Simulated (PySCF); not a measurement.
# C4H9FOS: a tour of settings, part 2 of 2

PySCF 2.14.0. Atoms count from 0.

**6. TDDFT and polarisability: LDA/6-31G in chloroform**

The job: settings as JSON, then the geometry in Å.

```
{"job": {"kind": "uv", "xc": "LDA", "basis": "6-31G", "solvent": "chloroform", "nstates": 25, "ntriplets": 5, "tda": false}, "charge": 0, "multiplicity": 1}
C     -2.352149    -0.254120     0.203895
C     -0.845777    -0.275661     0.000277
F     -0.567326     0.237535    -1.259908
C     -0.090383     0.532326     1.038409
S      1.590652    -0.215721     1.391346
C      2.391467     0.333240    -0.175845
O      1.389904    -1.659381     1.259549
H     -2.713876     0.771697     0.217442
H     -2.837639    -0.785990    -0.610481
H     -2.603894    -0.739401     1.141682
H     -0.467839    -1.308835    -0.001381
H      0.054908     1.561122     0.720229
H     -0.620240     0.511760     1.988758
H      2.486025     1.412634    -0.149303
H      1.804775     0.013887    -1.028656
H      3.373793    -0.126149    -0.212456
```

With the program's defaults for keys left out, this is: TDDFT LDA/6-31G, vertical, IEF-PCM chloroform (non-equilibrium linear response), core orbitals frozen in the response.

Output:

```text
coarse grid: 13720 points
cycle   1  E = -726.6286297464  dE =  1.029e+00  |g| = 1.112e+00  |ddm| = 3.935e+00
cycle   2  E = -724.4783613113  dE =  2.150e+00  |g| = 3.050e+00  |ddm| = 7.771e+00
cycle   3  E = -726.7463063469  dE = -2.268e+00  |g| = 7.459e-01  |ddm| = 7.455e+00
cycle   4  E = -726.8892045852  dE = -1.429e-01  |g| = 1.248e-01  |ddm| = 1.139e+00
cycle   5  E = -726.8924409665  dE = -3.236e-03  |g| = 4.764e-02  |ddm| = 1.995e-01
cycle   6  E = -726.8929969813  dE = -5.560e-04  |g| = 1.941e-02  |ddm| = 7.278e-02
cycle   7  E = -726.8930762443  dE = -7.926e-05  |g| = 7.334e-03  |ddm| = 2.606e-02
cycle   8  E = -726.8930878779  dE = -1.163e-05  |g| = 2.499e-03  |ddm| = 9.923e-03
cycle   9  E = -726.8930889469  dE = -1.069e-06  |g| = 9.856e-04  |ddm| = 2.796e-03
final grid: 127744 points
cycle  10  E = -726.8415155831  dE = -1.663e-05  |g| = 6.968e-03  |ddm| = 2.527e-02
cycle  11  E = -726.8414779520  dE =  3.763e-05  |g| = 1.462e-02  |ddm| = 2.329e-02
cycle  12  E = -726.8415246560  dE = -4.670e-05  |g| = 3.491e-03  |ddm| = 2.127e-02
cycle  13  E = -726.8415271498  dE = -2.494e-06  |g| = 5.533e-04  |ddm| = 5.539e-03
cycle  14  E = -726.8415272088  dE = -5.897e-08  |g| = 1.081e-04  |ddm| = 6.957e-04
cycle  15  E = -726.8415272113  dE = -2.536e-09  |g| = 3.873e-05  |ddm| = 1.916e-04
cycle  16  E = -726.8415272117  dE = -4.093e-10  |g| = 4.735e-06  |ddm| = 5.668e-05
converged SCF energy = -726.8415272117

Static polarisability (au): isotropic 75.972, principal 64.456 76.290 87.169

Singlet excitations
state   eV       nm        f      main configurations
  1   5.8132    213.3   0.04850   H->L 0.92
  2   6.0478    205.0   0.01077   H->L+1 0.89
  3   6.6094    187.6   0.01649   H->L+2 0.82
  4   6.8581    180.8   0.02327   H-1->L+1 0.86, H-1->L 0.08
  5   6.9439    178.6   0.00208   H->L+3 0.89
  6   7.2066    172.0   0.01254   H->L+4 0.85
  7   7.5387    164.5   0.07673   H-1->L 0.34, H->L+5 0.17, H-1->L+2 0.16
  8   7.7068    160.9   0.00636   H-2->L 0.70, H-1->L+2 0.19
  9   7.7677    159.6   0.05586   H-1->L+2 0.31, H-2->L 0.25, H-1->L+3 0.22
 10   7.9035    156.9   0.01007   H-2->L+1 0.91
 11   7.9867    155.2   0.05494   H-1->L+3 0.61, H-1->L+2 0.23, H-3->L 0.10
 12   8.0520    154.0   0.06320   H-3->L 0.67, H->L+5 0.15
 13   8.1519    152.1   0.06287   H->L+5 0.42, H-3->L 0.11, H-1->L 0.10
 14   8.2085    151.0   0.02598   H-1->L+4 0.93
 15   8.2284    150.7   0.01997   H-3->L+1 0.86
 16   8.3591    148.3   0.03940   H->L+6 0.90
 17   8.6019    144.1   0.02626   H->L+7 0.90
 18   8.7137    142.3   0.00329   H-2->L+2 0.98
 19   8.8894    139.5   0.01812   H->L+8 0.88
 20   8.9576    138.4   0.00461   H-1->L+5 0.92
 21   9.0812    136.5   0.02114   H-3->L+2 0.86
 22   9.2285    134.3   0.01337   H->L+9 0.56, H->L+10 0.40
 23   9.2677    133.8   0.01873   H->L+10 0.59, H->L+9 0.36
 24   9.2984    133.3   0.00416   H-2->L+3 0.76, H-2->L+4 0.09
 25   9.3256    133.0   0.02098   H-1->L+6 0.83

Triplet excitations (Tamm-Dancoff, eV): 5.1870 5.3591 6.0428 6.2616 6.4380
```

It took 5.8 s on 1 thread of Arm Neoverse V2, shared host; peak memory 0.53 GiB.

In short: HOMO -5.20 eV, LUMO 0.21 eV; lowest singlet 5.81 eV.

**7. Run by run: NMR shifts**

Isotropic shieldings (ppm) of some atoms, chosen among heavy atoms and hydrogens apart, with basis size and wall time:

| run | C3 | C5 | C0 | H12 | H11 | S4 | O6 | functions | time |
| --- | --- | --- | --- | --- | --- | --- | --- | --- | --- |
| CAM-B3LYP/pcseg-1 | 130.3 | 151.3 | 170.6 | 29.44 | 29.53 | 204 | 299.8 | 147 | 14 s |
| PBE0/pcseg-1 in water | 132.9 | 153.0 | 172.6 | 28.87 | 29.02 | 206 | 316.8 | 147 | 14 s |

**8. Side by side: electronic excitations**

Excitations and ground-state properties, with basis size and wall time:

| run | lowest singlet (eV) | brightest (eV) | f | gap (eV) | α (Å³) | μ (D) | functions | time |
| --- | --- | --- | --- | --- | --- | --- | --- | --- |
| OLYP/def2-SVPD | 5.12 | 5.12 | 0.005 | 5.03 | 11.65 | 2.76 | 225 | 51 s |
| LDA/6-31G in chloroform | 5.81 | 7.54 | 0.077 | 5.41 | 11.26 | 3.98 | 85 | 5.8 s |

**9. Results**

The summary covers parts 1 to 2.

```
                                                                  quantity                                            value
                                ¹³C shifts against TMS (CAM-B3LYP/pcseg-1)                       82.1, 65.4, 44.4, 25.1 ppm
¹H shifts against TMS (CAM-B3LYP/pcseg-1, means over atoms taken as alike)                 6.05, 2.46, 2.37, 2.37, 1.58 ppm
                              ¹⁹F shifts against CFCl3 (CAM-B3LYP/pcseg-1)                                       -185.1 ppm
                                ¹⁷O shifts against H2O (CAM-B3LYP/pcseg-1)                                         43.3 ppm
                                       shieldings of S (CAM-B3LYP/pcseg-1)                                     S4 204.1 ppm
                              largest coupling of the table (B97-D/STO-3G)                         ¹J(C,F) C1–F2, -215.5 Hz
                                           lowest singlet (OLYP/def2-SVPD)                      5.12 eV (242 nm), f = 0.005
                                              range of the shielding of O6                               299.8 to 316.8 ppm
                                               range of the lowest singlet                                  5.12 to 5.81 eV
                                             property runs in this session  5, of which 0 failed and 1 gave unsound results
```

What this shows: Single values in the summary come from the first run of each kind that ended normally (CAM-B3LYP/pcseg-1; B97-D/STO-3G; OLYP/def2-SVPD), which need not be the best level. A minimal basis gives no usable values, so read them as a test of settings alone. Of the pairs tabulated at B97-D/STO-3G, C1–F2 couples most strongly (-215.5 Hz; Fermi contact -213.4 Hz). Couplings across rotatable bonds belong to this one conformer; where others are populated, the observed values are averages. The first singlet state (HOMO→LUMO 0.80, HOMO→LUMO+1 0.17) lies at 5.12 eV and is weak. Across the 2 runs the shielding of O6 moves most, between 299.8 (CAM-B3LYP/pcseg-1) and 316.8 ppm (PBE0/pcseg-1 in water). The lowest singlet runs from 5.12 eV (OLYP/def2-SVPD) to 5.81 eV (LDA/6-31G in chloroform), while the orbital gap spans 5.03 to 5.41 eV. The lowest state need not be the same one in every run. The runs solved for a few states only, so the brightest column depends on that window. Couplings from bases without tight functions are rough.
